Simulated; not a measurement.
What does this script print? It uses the program's Python interface.

`scan_ch4brfsi.py`
```python
# -*- coding: utf-8 -*-
'''Stretching a bond of CH4BrFSi, the rest held rigid.'''

import warnings

import dft as az
from ase import Atoms
import numpy as np

BASIS_SET = 'def2-SVP'
XC = 'r2SCAN'
VDW = 'd3bj'


def main():
    warnings.simplefilter('ignore', az.DeckWarning)

    atoms = Atoms(['F', 'C', 'Si', 'Br', 'H', 'H', 'H', 'H'], positions=[
        (-1.1984, 1.4054, 0.0907),
        (-0.3467, 0.6559, -0.563),
        (0.3795, -0.528, 0.5974),
        (-1.174, -0.279, -2.0083),
        (0.3931, 1.3033, -1.0604),
        (1.1384, 0.1896, 1.7035),
        (1.4488, -1.3906, -0.0589),
        (-0.5486, -1.4137, 1.2431),
    ])
    ch4brfsi = az.Crystal.molecule_from_ase(atoms)

    symbols = [site.symbol for site in ch4brfsi.cartesian_sites]
    start = np.array([site.position_ang for site in ch4brfsi.cartesian_sites])
    axis = (start[3] - start[1]) / np.linalg.norm(start[3] - start[1])
    moving = [3]
    lengths, energies = [1.681, 1.757, 1.833, 1.91, 1.986, 2.063, 2.139, 2.254], []
    for length in lengths:
        xyz = start.copy()
        xyz[moving] += (length - np.linalg.norm(start[3] - start[1])) * axis
        point = az.Crystal.molecule()
        for symbol, place in zip(symbols, xyz):
            point = point.atom(symbol, place.tolist())
        setup = (
            point.calculation()
            .basis(gaussian=BASIS_SET)
            .functional(XC, dispersion=VDW)
        )
        data = setup.run(threads=1, pin='off').report
        energies.append(data['free_energy_ev'])
        print(f'r = {length:6.3f} A  E = {energies[-1]:.5f} eV  <S^2> = {abs(data["mean_field"]["state"]["spin_squared"]):.3f}')

    # quartic fit about the minimum
    fit = np.polynomial.Polynomial.fit(lengths, np.array(energies) - min(energies), 4).convert()
    roots = [r.real for r in fit.deriv().roots() if abs(r.imag) < 1e-9 and fit.deriv(2)(r.real) > 0]
    r_e = min(roots, key=lambda r: abs(r - lengths[int(np.argmin(energies))]))
    print(f'minimum of the fit at {r_e:.4f} A, force constant {fit.deriv(2)(r_e):.2f} eV/A^2')


if __name__ == '__main__':
    main()
```

Running `python scan_ch4brfsi.py` prints:
```text
r =  1.681 A  E = -81724.40302 eV  <S^2> = 0.000
r =  1.757 A  E = -81724.97023 eV  <S^2> = 0.000
r =  1.833 A  E = -81725.30385 eV  <S^2> = 0.000
r =  1.910 A  E = -81725.47226 eV  <S^2> = 0.000
r =  1.986 A  E = -81725.51988 eV  <S^2> = 0.000
r =  2.063 A  E = -81725.48369 eV  <S^2> = 0.000
r =  2.139 A  E = -81725.38993 eV  <S^2> = 0.000
r =  2.254 A  E = -81725.17743 eV  <S^2> = 0.000
minimum of the fit at 1.9859 A, force constant 13.97 eV/A^2
```

What to keep in mind:
- These settings explore the input space; basis and method may be short of convergence.
- The rest of the molecule is held rigid at a force-field or estimated start geometry, and the basis set is modest; single-reference methods fail as a bond breaks.
- The orbitals are restricted, so S² is zero by construction.
- A dispersion term here runs with damping parameters fitted for another variant or functional.
- The script silences the warnings on its input, which a real study should read.
- Run time: 43 s on 1 thread of Arm Neoverse V1 (shared host), peak memory 0.22 GiB.
